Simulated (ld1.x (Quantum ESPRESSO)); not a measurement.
# Fr: generating and testing a PAW potential

Do these settings give a usable potential? It is generated, then checked for transferability, scattering, ghosts and hardness.

The numbers are computed with ld1.x (Quantum ESPRESSO) 7.5 (PBE, scalar-relativistic, spin-unpolarised reference atom).

**1. The design**

The settings as typed:

- element: francium (Fr, Z = 87)
- type: PAW
- frozen core: [Xe] 4f14 5d10
- valence charge: 9
- reference configuration: 6s2 6p6 7s1 7p0
- partial waves: 6s (bound): rcut 2.40, rcutus 2.75 bohr; 7s (bound): rcut 2.40, rcutus 2.75 bohr; 6p (bound): rcut 3.10, rcutus 3.65 bohr; 7p (bound, empty): rcut 3.10, rcutus 3.65 bohr; 6d channel at 0.1 Ry: rc 2.80 bohr
- local potential: the d channel
- core correction: a·sin(br)/r model core inside 1.45 bohr
- augmentation charge: GAUSS, radius 2.40 bohr

An earlier all-electron run gives the scale for the radii.

All-electron outer shells of the reference configuration (PBE, scalar-relativistic, ld1.x):

```tsv
shell	level (eV)	outermost node (bohr)	outermost maximum (bohr)
5d	-57.62	0.47	0.90
6s	-28.45	0.88	1.58
6p	-12.21	1.01	1.93
7s	-2.17	2.12	4.58
7p	-0.61	2.81	7.00
6d	-0.22	1.29	4.81
```

**2. Generation**

Input file Fr.in:

```
 &input
   title='Fr', zed=87., rel=1, dft='PBE', iswitch=3,
   config='[Rn] 6d-2 7s1 7p0',
   nld=3, rlderiv=3.95, eminld=-4.0, emaxld=5.0, deld=0.02
 /
 &inputp
   pseudotype=3, lpaw=.true., tm=.true., lloc=2,
   nlcc=.true., rcore=1.45,
   which_augfun='GAUSS', rmatch_augfun=2.40,
   file_pseudopw='Fr.UPF', file_wfcaegen='ae.wfc', file_wfcncgen='nc.wfc', file_beta='beta', file_chi='chi', file_wfcusgen='us.wfc'
 /
5
6S  1  0   2.00   0.00  2.40  2.75  0.0
7S  2  0   1.00   0.00  2.40  2.75  0.0
6P  2  1   6.00   0.00  3.10  3.65  0.0
7P  3  1   0.00   0.00  3.10  3.65  0.0
6D  3  2  -2.00   0.10  2.80  2.80  0.0
 &test
   configts(1)='6s2 6p6 7s1 7p0'
 /
```

Launch:

```bash
$ ld1.x < Fr.in > Fr.out
```

What the program wrote to Fr.out (without the banner and most projector matrices):

```text
     Program LD1 v.7.5
     --------------------------- All-electron run ----------------------------

     Fr
     scalar relativistic calculation

     atomic number is 87.00
     dft =PBE   lsd =0 sic =0 latt =0  beta=0.20 tr2=1.0E-14
     Exchange-correlation= PBE
                           (   1   4   3   4   0   0   0)
     mesh =1287 r(mesh) = 100.39294 a.u. xmin = -7.00 dx = 0.01250
     1 Ry =  13.60569312 eV, c = 137.03599908

     n l     nl                  e(Ry)          e(Ha)          e(eV)
     1 0     1S 1( 2.00)     -7454.2557     -3727.1278   -101420.3152
     2 0     2S 1( 2.00)     -1363.6448      -681.8224    -18553.3321
     2 1     2P 1( 6.00)     -1152.1225      -576.0612    -15675.4247
     3 0     3S 1( 2.00)      -336.3703      -168.1851     -4576.5508
     3 1     3P 1( 6.00)      -276.7859      -138.3930     -3765.8646
     4 0     4S 1( 2.00)       -81.3830       -40.6915     -1107.2723
     4 1     4P 1( 6.00)       -61.8903       -30.9452      -842.0611
     3 2     3D 1(10.00)      -220.7715      -110.3858     -3003.7498
     5 0     5S 1( 2.00)       -16.3009        -8.1504      -221.7846
     5 1     5P 1( 6.00)       -10.5502        -5.2751      -143.5433
     4 2     4D 1(10.00)       -40.8189       -20.4095      -555.3701
     6 0     6S 1( 2.00)        -2.0914        -1.0457       -28.4553
     5 2     5D 1(10.00)        -4.2350        -2.1175       -57.6198
     4 3     4F 1(14.00)       -17.9464        -8.9732      -244.1736
     6 1     6P 1( 6.00)        -0.8972        -0.4486       -12.2075
     7 0     7S 1( 1.00)        -0.1594        -0.0797        -2.1693
     7 1     7P 1( 0.00)        -0.0445        -0.0223        -0.6055

     final scf error:  1.7E-15 reached in  26 iterations

     Etot =  -48517.208602 Ry,  -24258.604301 Ha, -660110.251428 eV

     Ekin =   55907.774861 Ry,   27953.887430 Ha,  760664.027947 eV
     Encl = -121919.753412 Ry,  -60959.876706 Ha,-1658802.750553 eV
     Eh   =   18350.519882 Ry,    9175.259941 Ha,  249671.542162 eV
     Exc  =    -855.749933 Ry,    -427.874967 Ha,  -11643.070984 eV

     normalization and overlap integrals

     s(1S/1S) =  1.000000  <r> =   0.0148  <r2> =    0.0003  r(max) =   0.0090
     s(2S/2S) =  1.000000  <r> =   0.0622  <r2> =    0.0046  r(max) =   0.0528
     s(2P/2P) =  1.000000  <r> =   0.0572  <r2> =    0.0040  r(max) =   0.0443
     s(3S/3S) =  1.000000  <r> =   0.1604  <r2> =    0.0295  r(max) =   0.1491
     s(3P/3P) =  1.000000  <r> =   0.1635  <r2> =    0.0310  r(max) =   0.1491
     s(4S/4S) =  1.000000  <r> =   0.3501  <r2> =    0.1382  r(max) =   0.3317
     s(4P/4P) =  1.000000  <r> =   0.3751  <r2> =    0.1597  r(max) =   0.3531
     s(3D/3D) =  1.000000  <r> =   0.1484  <r2> =    0.0258  r(max) =   0.1220
     s(5S/5S) =  1.000000  <r> =   0.7497  <r2> =    0.6284  r(max) =   0.7023
     s(5P/5P) =  1.000000  <r> =   0.8475  <r2> =    0.8070  r(max) =   0.7859
     s(4D/4D) =  1.000000  <r> =   0.3914  <r2> =    0.1764  r(max) =   0.3576
     s(6S/6S) =  1.000000  <r> =   1.7622  <r2> =    3.4830  r(max) =   1.5826
     s(5D/5D) =  1.000000  <r> =   1.0341  <r2> =    1.2213  r(max) =   0.9018
     s(4F/4F) =  1.000000  <r> =   0.3972  <r2> =    0.1863  r(max) =   0.3156
     s(6P/6P) =  1.000000  <r> =   2.2592  <r2> =    5.7989  r(max) =   1.9330
     s(7S/7S) =  1.000000  <r> =   5.5138  <r2> =   34.7146  r(max) =   4.5795
     s(7P/7P) =  1.000000  <r> =   8.5605  <r2> =   84.0923  r(max) =   7.0048

     ------------------------ End of All-electron run ------------------------

     --------------------- Generating PAW atomic setup --------------------

      Generating local pot.: lloc=2, matching radius rcloc =   2.8000

      Computing core charge for nlcc:

       r > 1.45 : true rho core
       r < 1.45 : rho core = a sin(br)/r    a=   8.92  b=   1.87

      Integrated core pseudo-charge :   8.83
      Wfc-us  6S rcutus= 2.743  Estimated cut-off energy=     7.29 Ry
      Wfc-us  7S rcutus= 2.743  Estimated cut-off energy=    14.52 Ry
      Wfc-us  6P rcutus= 3.611  Estimated cut-off energy=     6.55 Ry
      Wfc-us  7P rcutus= 3.611  Estimated cut-off energy=    12.09 Ry

     Required augmentation: GAUSS   radius:    2.400000
     Message from routine us2paw:
     GAUSS augmentation functions are ususally harder than BESSEL; use BESSEL instead unless you have discontinuity in local potential

     Estimated PAW energy = -885.424004 Ryd

     The PAW screened D coefficients
    -0.16674     0.06117     0.00000     0.00000
     0.06117    -0.02107     0.00000     0.00000
     0.00000     0.00000    -0.45219    -0.02028
     0.00000     0.00000    -0.02028    -0.06137

     The PAW descreened D coefficients (US)
    -1.11053    -0.44142     0.00000     0.00000
    -0.44142    -0.25518     0.00000     0.00000
     0.00000     0.00000     0.22191    -0.24676
     0.00000     0.00000    -0.24676    -0.24763

     ------------------- End of pseudopotential generation -------------------

     [... the all-electron block is printed once more ...]


     Computing logarithmic derivative in   3.96641
     Computing logarithmic derivative in   3.96641
     Computing the partial wave expansion
     R is outside the sphere for l=    0 j= 0.00
     R is outside the sphere for l=    0 j= 0.00
     R is outside the sphere for l=    1 j= 0.00
     R is outside the sphere for l=    1 j= 0.00
       no projector for channel:   2

     ---------------------- Testing the pseudopotential ----------------------

     Fr
     scalar relativistic calculation

     atomic number is 87.00   valence charge is  9.00
     dft = SLA  PW   PBX  PBC   lsd =0 sic =0 latt =0  beta=0.20 tr2=1.0E-14
     mesh =1287 r(mesh) = 100.39294 xmin = -7.00 dx = 0.01250

     n l     nl             e AE (Ry)        e PS (Ry)    De AE-PS (Ry)
     1 0     6S   1( 2.00)       -2.09143       -2.09141       -0.00001
     2 1     6P   1( 6.00)       -0.89723       -0.89722       -0.00001
     2 0     7S   1( 1.00)       -0.15944       -0.15944       -0.00000
     3 1     7P   1( 0.00)       -0.04450       -0.04450       -0.00000

     eps = 5.4E-17  iter =  6

     Etot =  -48517.208602 Ry,  -24258.604301 Ha, -660110.251428 eV
     Etotps =  -885.424002 Ry,    -442.712001 Ha,  -12046.807256 eV

     Ekin =      85.660349 Ry,      42.830174 Ha,    1165.468419 eV
     Encl =    -145.852998 Ry,     -72.926499 Ha,   -1984.431133 eV
     Ehrt =      30.518624 Ry,      15.259312 Ha,     415.227033 eV
     Ecxc =    -855.749977 Ry,    -427.874988 Ha,  -11643.071575 eV
     (Ecc =     -11.854654 Ry,      -5.927327 Ha,    -161.290785 eV)

     ---------------------- End of pseudopotential test ----------------------
```

Run time: 1.7 s. Hardware: 1 thread of Neoverse-V1, shared host. (Generation and the later configuration tests together.)

Partial waves on a coarse radial grid (AE all-electron, PS pseudo):

```
r (bohr)    7s AE    7s PS
   0.182  -0.0079  -0.1262
   0.365  -0.0300  -0.2399
   0.548   0.1246  -0.3294
   0.730   0.0892  -0.3866
   0.912  -0.0378  -0.4088
   1.095  -0.1494  -0.3970
   1.277  -0.2066  -0.3562
   1.460  -0.2112  -0.2931
   1.642  -0.1770  -0.2167
   1.825  -0.1180  -0.1336
   2.007  -0.0468  -0.0507
   2.190   0.0288   0.0292
   2.372   0.1024   0.1032
   2.555   0.1712   0.1714
   2.738   0.2330   0.2330
   2.920   0.2866   0.2866
   3.102   0.3322   0.3322
   3.285   0.3704   0.3704
   3.468   0.4016   0.4016
   3.650   0.4261   0.4261
   3.832   0.4449   0.4449
   4.015   0.4587   0.4587
   4.198   0.4680   0.4680
   4.380   0.4734   0.4734
   4.562   0.4754   0.4754
   4.745   0.4746   0.4746
```

**3. Configuration tests**

Input file Fr.test.in:

```
 &input
   title='Fr', zed=87., rel=1, dft='PBE', iswitch=2,
   config='[Rn] 6d-2 7s1 7p0'
 /
 &test
   file_pseudo='Fr.UPF', nconf=6,
   configts(1)='6s2 6p6 7s1 7p0',
   configts(2)='6s2 6p6 7s0 7p0',
   configts(3)='6s2 6p6 7s0.5 7p0',
   configts(4)='6s2 6p6 7s0 7p1',
   configts(5)='6s1 6p6 7s1 7p0',
   configts(6)='6s2 6p5 7s1 7p0'
 /
```

Launch:

```bash
$ ld1.x < Fr.test.in > Fr.test.out
```

Fr.test.out, the pseudopotential blocks:

```text
     ---------------------- Testing the pseudopotential ----------------------

     Fr
     scalar relativistic calculation

     atomic number is 87.00   valence charge is  9.00
     dft =SLA  PW   PBX  PBC   lsd =0 sic =0 latt =0  beta=0.20 tr2=1.0E-14
     mesh =1287 r(mesh) = 100.39294 xmin = -7.00 dx = 0.01250

     n l     nl             e AE (Ry)        e PS (Ry)    De AE-PS (Ry)
     1 0     6S   1( 2.00)       -2.09143       -2.09141       -0.00001
     2 1     6P   1( 6.00)       -0.89723       -0.89722       -0.00001
     2 0     7S   1( 1.00)       -0.15944       -0.15944       -0.00000
     3 1     7P   1( 0.00)       -0.04450       -0.04450       -0.00000

     eps = 5.4E-17  iter =  6

     Etot =  -48517.208602 Ry,  -24258.604301 Ha, -660110.251427 eV
     Etotps =  -885.424002 Ry,    -442.712001 Ha,  -12046.807256 eV

     Ekin =      85.660349 Ry,      42.830174 Ha,    1165.468419 eV
     Encl =    -145.852998 Ry,     -72.926499 Ha,   -1984.431133 eV
     Ehrt =      30.518624 Ry,      15.259312 Ha,     415.227033 eV
     Ecxc =    -855.749977 Ry,    -427.874988 Ha,  -11643.071575 eV
     (Ecc =     -11.854654 Ry,      -5.927327 Ha,    -161.290785 eV)

     ---------------------- End of pseudopotential test ----------------------

     ---------------------- Testing the pseudopotential ----------------------

     Fr
     [...]
     n l     nl             e AE (Ry)        e PS (Ry)    De AE-PS (Ry)
     1 0     6S   1( 2.00)       -2.47981       -2.47893       -0.00088
     2 1     6P   1( 6.00)       -1.27992       -1.27939       -0.00053
     2 0     7S   1( 0.00)       -0.43689       -0.43677       -0.00011
     3 1     7P   1( 0.00)       -0.24530       -0.24543        0.00013

     eps = 4.9E-15  iter = 13

     Etot =  -48516.911994 Ry,  -24258.455997 Ha, -660106.215868 eV
     Etotps =  -885.127425 Ry,    -442.563713 Ha,  -12042.772122 eV
     dEtot_ae =       0.296608 Ry
     dEtot_ps =       0.296577 Ry,   Delta E=       0.000031 Ry

     [...]
     ---------------------- End of pseudopotential test ----------------------

     ---------------------- Testing the pseudopotential ----------------------

     Fr
     [...]
     n l     nl             e AE (Ry)        e PS (Ry)    De AE-PS (Ry)
     1 0     6S   1( 2.00)       -2.27376       -2.27343       -0.00034
     2 1     6P   1( 6.00)       -1.07753       -1.07732       -0.00020
     2 0     7S   1( 0.50)       -0.29443       -0.29439       -0.00004
     3 1     7P   1( 0.00)       -0.14746       -0.14748        0.00003

     eps = 4.8E-15  iter = 10

     Etot =  -48517.095869 Ry,  -24258.547934 Ha, -660108.717608 eV
     Etotps =  -885.311276 Ry,    -442.655638 Ha,  -12045.273545 eV
     dEtot_ae =       0.112734 Ry
     dEtot_ps =       0.112726 Ry,   Delta E=       0.000008 Ry

     [...]
     ---------------------- End of pseudopotential test ----------------------

     ---------------------- Testing the pseudopotential ----------------------

     Fr
     [...]
     n l     nl             e AE (Ry)        e PS (Ry)    De AE-PS (Ry)
     1 0     6S   1( 2.00)       -2.20047       -2.19897       -0.00151
     2 1     6P   1( 6.00)       -1.00254       -1.00161       -0.00093
     2 0     7S   1( 0.00)       -0.21564       -0.21545       -0.00019
     3 1     7P   1( 1.00)       -0.09354       -0.09354        0.00001

     eps = 3.7E-15  iter = 15

     Etot =  -48517.090508 Ry,  -24258.545254 Ha, -660108.644679 eV
     Etotps =  -885.306013 Ry,    -442.653007 Ha,  -12045.201934 eV
     dEtot_ae =       0.118094 Ry
     dEtot_ps =       0.117989 Ry,   Delta E=       0.000105 Ry

     [...]
     ---------------------- End of pseudopotential test ----------------------
```

2 tests gave no usable energy difference (6s1 6p6 7s1 7p0; 6s2 6p5 7s1 7p0); the test run stopped with "negative rho".

Energies count from the reference configuration 6s2 6p6 7s1 7p0; the error is all-electron less pseudo.

```csv
valence configuration,charge,ΔE all-electron (eV),error AE − PS (meV)
6s2 6p6 7s0 7p0,+1,4.036,+0.4
6s2 6p6 7s0.5 7p0,+0.5,1.534,+0.1
6s2 6p6 7s0 7p1,0,1.607,+1.4
```

**4. Does it scatter like the atom?**

Taken from the files of the generation run. The phase is arctan(r·u′/u) with u = r·R, unwrapped, with energies in Ry. A pole is an energy at which the radial function vanishes at the test radius. The pseudo phase is shifted by a multiple of π to meet the all-electron one at the reference energy. Levels narrower than the energy grid can be missing from the poles. The last column is the largest difference on the grid between −1 and +1 Ry.

| channel | radius (bohr) | reference (Ry) | poles AE | poles PS | window around the reference with phases within 0.05 rad (Ry) | largest difference near zero (rad) |
| --- | --- | --- | --- | --- | --- | --- |
| s | 3.97 | -0.16 | -2.07, 1.30 | -2.07, 1.29 | below 2.7 | 0.001 |
| p | 3.97 | -0.04 | -0.79, 2.33 | -0.79, 2.32 | below 4.1 | 0.007 |
| d | 3.97 | 0.10 | 0.70, 4.05 | 0.70, 3.79 | below 1.7 | 0.002 |

Phases (rad) along the scan:

| E (Ry) | p AE | p PS | s AE | s PS |
| --- | --- | --- | --- | --- |
| -4.00 | 1.438 | 1.438 | 1.435 | 1.435 |
| -3.52 | 1.428 | 1.428 | 1.424 | 1.424 |
| -3.04 | 1.415 | 1.415 | 1.409 | 1.409 |
| -2.56 | 1.398 | 1.398 | 1.385 | 1.384 |
| -2.08 | 1.371 | 1.371 | -1.519 | -1.519 |
| -1.60 | 1.321 | 1.321 | -1.782 | -1.782 |
| -1.12 | 1.065 | 1.065 | -1.848 | -1.848 |
| -0.64 | -1.688 | -1.688 | -1.985 | -1.985 |
| -0.16 | -1.857 | -1.857 | -2.574 | -2.574 |
| 0.32 | -2.151 | -2.151 | -4.251 | -4.252 |
| 0.80 | -3.632 | -3.639 | -4.596 | -4.596 |
| 1.28 | -4.447 | -4.450 | -4.710 | -4.711 |
| 1.76 | -4.620 | -4.622 | -4.784 | -4.787 |
| 2.24 | -4.700 | -4.702 | -4.864 | -4.873 |
| 2.72 | -4.758 | -4.758 | -5.014 | -5.060 |
| 3.20 | -4.817 | -4.815 | -5.731 | -6.367 |
| 3.68 | -4.907 | -4.898 | -7.404 | -7.569 |
| 4.16 | -5.166 | -5.092 | -7.673 | -7.741 |
| 4.64 | -6.880 | -6.229 | -7.761 | -7.814 |

**5. Cutoff and ghost test in a Bessel basis**

This step uses the generator's waves and projectors in a separate script. Basis: spherical Bessel functions vanishing at 20 bohr, q² up to the cutoff; potential fixed at the reference.

All-electron valence levels (Ry): 6s -2.0914, 7s -0.1594, 6p -0.8972, 7p -0.0445. The lowest levels of each channel (Ry) by cutoff; the last column sums, over occupied levels, occupation times the distance from the level at 400 Ry. A positive value at high cutoff is not a bound level.

```csv
cutoff (Ry),s #1,s #2,p #1,p #2,d #1,f #1,Σ f·Δε (mRy)
8,-2.0912,-0.1580,-0.8971,-0.0425,-0.0152,0.0777,2.8
10,-2.0912,-0.1590,-0.8972,-0.0434,-0.0152,0.0777,1.2
12,-2.0913,-0.1593,-0.8972,-0.0435,-0.0152,0.0777,0.4
15,-2.0914,-0.1594,-0.8972,-0.0435,-0.0152,0.0777,0.1
18,-2.0914,-0.1594,-0.8972,-0.0435,-0.0152,0.0777,0.0
400,-2.0914,-0.1594,-0.8972,-0.0436,-0.0152,0.0777,0.0
```

The sum stays within 10 mRy from 8 Ry and within 1 mRy from 12 Ry. The sum leaves out empty levels, which can need more. Ghost test: no level below the all-electron spectrum of its channel (s, p, d, f tested).

**6. Results**

| quantity | value |
| --- | --- |
| cutoffs for 10 and 1 mRy, occupied levels | 8 Ry and 12 Ry |
| bound ghosts | none found |
| largest test error (AE − PS) | +1.4 meV, for 6s2 6p6 7s0 7p1 (2 tests unsolved) |
| largest phase difference near zero energy, channels read | 0.007 rad |
| lowest eigenvalue of the overlap (Bessel basis) | 0.057 (p) |

The worst unpolarised test, 6s2 6p6 7s0 7p1, is off by 1.4 meV on 1.6 eV; by total energies transferability rates as very good where solved. The test run broke off, so later configurations gave nothing; the verdict rests on few tests. The potential is soft on the atom at that tolerance: the looser tolerance needs 8 Ry. The slowest occupied level is 7s: taken alone it needs 10 Ry to come within 1 mRy, against 8 Ry for 6s. The Bessel-basis test finds no level below the valence levels. Near zero energy the phases of the channels with partial waves agree within 0.007 rad.
